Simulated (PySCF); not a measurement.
**C3HF4 (SMILES F/[C]=C(\F)C(F)F): levels of theory compared**

Aim: a comparison of 6 runs (UHF/STO-3G, UHF/3-21G, UB3LYP/6-31G*, U-wB97M-V/def2-SVP, UB2PLYP/def2-SVP, USCS-MP2/def2-SVP) of C3HF4. 

Program for the calculation: PySCF 2.14.0.

1 further run of the same task is left out (set aside as unsound or not needed).

## 1. Starting point

C3HF4: 8 atoms, total charge 0, spin state doublet. SMILES: `F/[C]=C(\F)C(F)F`. Geometry: relaxed at PBE0-D4/def2-TZVP. This is one conformer, not always the lowest.

Bond lengths: F1–C2 1.290 Å, C2–C3 1.314 Å, C3–F4 1.340 Å, C3–C5 1.492 Å, C5–F6 1.356 Å, C5–F7 1.347 Å, C5–H8 1.096 Å. Angles: F1–C2–C3 130.9°, C2–C3–F4 122.4°, C2–C3–C5 124.1°, F4–C3–C5 113.5°, C3–C5–F6 109.9°, C3–C5–F7 110.0°, F6–C5–F7 108.2°, C3–C5–H8 111.9°, F6–C5–H8 107.5°, F7–C5–H8 109.2°.

## 2. The energy at UHF/STO-3G (run 1)

The input, input.py:

```python
from pyscf import gto

mol = gto.Mole()
mol.atom = '''
F      4.160232    -2.604987     1.731367
C      2.646183    -0.840550     0.999098
C      0.315962    -0.947887     0.145698
F     -0.938060    -3.134489    -0.102801
C     -1.177866     1.304478    -0.658759
F     -3.191181     1.617606     0.893651
F      0.263050     3.398483    -0.526289
H     -1.903899     1.099254    -2.587413
'''
mol.unit = 'bohr'
mol.verbose = 4
mol.spin = 1
mol.charge = 0
mol.basis = 'sto-3g'
mol.max_memory = 1860
mol.build()

hf = mol.UHF()
hf.conv_tol = 1e-10
hf.kernel()
if not hf.converged:
    hf = hf.newton().run(hf.mo_coeff, hf.mo_occ)

e_final = hf.e_tot
print('E = %.10f Eh' % e_final)
```

The run is started by

```bash
$ OMP_NUM_THREADS=1 python input.py
```

Log:

```text
PySCF version 2.14.0

[... 112 lines left out ...]
converged SCF energy = -504.831380218036  <S^2> = 1.0696145  2S+1 = 2.2974895
E = -504.8313802180 Eh
```

It took 1 s on 1 thread of Intel Xeon Platinum 8488C (Sapphire Rapids), shared host; peak memory 0.11 GiB.

## 3. A single-point energy at UHF/3-21G (run 2)

The input, calc.py:

```python
from pyscf import gto

molecule = gto.Mole()
molecule.atom = '''
F      2.201500    -1.378500     0.916200
C      1.400300    -0.444800     0.528700
C      0.167200    -0.501600     0.077100
F     -0.496400    -1.658700    -0.054400
C     -0.623300     0.690300    -0.348600
F     -1.688700     0.856000     0.472900
F      0.139200     1.798400    -0.278500
H     -1.007500     0.581700    -1.369200
'''
molecule.verbose = 3
molecule.spin = 1
molecule.charge = 0
molecule.max_memory = 1860
molecule.basis = '3-21g'
molecule.build()

myscf = molecule.UHF()
myscf.conv_tol = 1e-10
myscf.kernel()
if not myscf.converged:
    myscf = myscf.newton().run(myscf.mo_coeff, myscf.mo_occ)

energy = myscf.e_tot
print('E(%s) = %.9f' % ('HF', energy))
```

The run is started by

```bash
$ OMP_NUM_THREADS=1 python calc.py
```

Log:

```text
converged SCF energy = -509.040023774636  <S^2> = 0.97744385  2S+1 = 2.2158013
E(HF) = -509.040023775
```

It took 1.3 s on 1 thread of Intel Xeon Platinum 8488C (Sapphire Rapids), shared host; peak memory 0.14 GiB.

Run 3 isn't shown in full; the table further down has it.

## 4. A single-point energy at U-wB97M-V/def2-SVP (run 4)

The input, calc.py:

```python
from pyscf import gto, dft

mol = gto.M(
    atom='''
F      2.201500    -1.378500     0.916200
C      1.400300    -0.444800     0.528700
C      0.167200    -0.501600     0.077100
F     -0.496400    -1.658700    -0.054400
C     -0.623300     0.690300    -0.348600
F     -1.688700     0.856000     0.472900
F      0.139200     1.798400    -0.278500
H     -1.007500     0.581700    -1.369200
''',
    charge=0,
    spin=1,
    verbose=3,
    basis='def2-svp',
    max_memory=1860,
)

ks = dft.UKS(mol, xc='wb97m-v')
ks.grids.level = 5
ks.conv_tol = 1e-10
ks.nlcgrids.level = 1
ks.kernel()
if not ks.converged:
    ks = ks.newton().run(ks.mo_coeff, ks.mo_occ)

etot = ks.e_tot
print('Final energy', etot)
```

The run is started by

```bash
$ OMP_NUM_THREADS=1 python calc.py
```

Log:

```text
WARN: HOMO -0.191046718548401 >= LUMO -0.1910467185484

converged SCF energy = -513.618267082449  <S^2> = 0.76162039  2S+1 = 2.0115868
Final energy -513.6182670824487
```

Run time: 3.3 min. Hardware: 1 thread of Intel Xeon Platinum 8488C (Sapphire Rapids), shared host; peak memory 0.62 GiB.

Run 5 isn't shown in full; the table further down has it.

## 5. The energy at USCS-MP2/def2-SVP (run 6)

The input, job.py:

```python
from pyscf import gto, scf, mp

molecule = gto.Mole()
molecule.atom = '''
F    2.201500  -1.378500   0.916200
C    1.400300  -0.444800   0.528700
C    0.167200  -0.501600   0.077100
F   -0.496400  -1.658700  -0.054400
C   -0.623300   0.690300  -0.348600
F   -1.688700   0.856000   0.472900
F    0.139200   1.798400  -0.278500
H   -1.007500   0.581700  -1.369200
'''
molecule.basis = 'def2-svp'
molecule.max_memory = 1860
molecule.verbose = 3
molecule.spin = 1
molecule.build()

myscf = scf.UHF(molecule)
myscf.conv_tol = 1e-10
myscf.kernel()
if not myscf.converged:
    myscf = myscf.newton().run(myscf.mo_coeff, myscf.mo_occ)

pt = mp.MP2(myscf, frozen=7).run()
e_final = myscf.e_tot + 1.2 * pt.e_corr_os + pt.e_corr_ss / 3
print('Final energy', e_final)
```

The run is started by

```bash
$ OMP_NUM_THREADS=1 python job.py
```

Log:

```text
converged SCF energy = -511.411776559756  <S^2> = 0.95182004  2S+1 = 2.1925511
E(UMP2) = -512.483229114193  E_corr = -1.07145255443691
E(SCS-UMP2) = -512.442001123156  E_corr = -1.03022456340022
Final energy -512.4420011231562
```

It took 5.1 s on 1 thread of Intel Xeon Platinum 8488C (Sapphire Rapids), shared host; peak memory 0.33 GiB.

## 6. Overview of the runs

```csv
run,level,integration grid,nlc grid,energy (Eh),dipole moment (D) of the reference,HOMO energy (eV),LUMO energy (eV),wall time
1,UHF/STO-3G,–,–,-504.831380,0.86,-8.70,6.48,1 s
2,UHF/3-21G,–,–,-509.040024,1.58,-11.58,2.18,1.3 s
3,UB3LYP/6-31G* (spherical functions),5,–,-514.127955,1.13,-7.36,-3.33,47 s
4,U-wB97M-V/def2-SVP,5,1,-513.618267,1.21,-10.21,-1.13,3.3 min
5,UB2PLYP/def2-SVP,5,–,-513.341030,1.31,-9.24,-1.54,52 s
6,USCS-MP2/def2-SVP,–,–,-512.442001,1.48,-11.63,1.93,5.1 s
```

## 7. Results

```
                                                         quantity          value
                                              run 6: total energy  -512.44200 Eh
                      run 6: dipole moment (Hartree–Fock density)         1.48 D
run 6: HOMO energy (Hartree–Fock orbitals) (highest over α and β)      -11.63 eV
 run 6: LUMO energy (Hartree–Fock orbitals) (lowest over α and β)        1.93 eV
               run 6: correlation energy (7 core orbitals frozen)    -1030.2 mEh
                         run 6: ⟨S²⟩ of the reference determinant          0.952
```

Over runs 1, 2, 3, 4, 5 the dipole moment (its size) runs from 0.86 D (UHF/STO-3G) to 1.58 D (UHF/3-21G). Totals of different functionals can't be ranked against each other. In run 1 the basis is minimal, so the values are rough. Spin contamination of the reference: run 1 ⟨S²⟩ = 1.07, run 2 ⟨S²⟩ = 0.98, run 6 ⟨S²⟩ = 0.95. All runs together took 5 min, the longest 3.3 min.
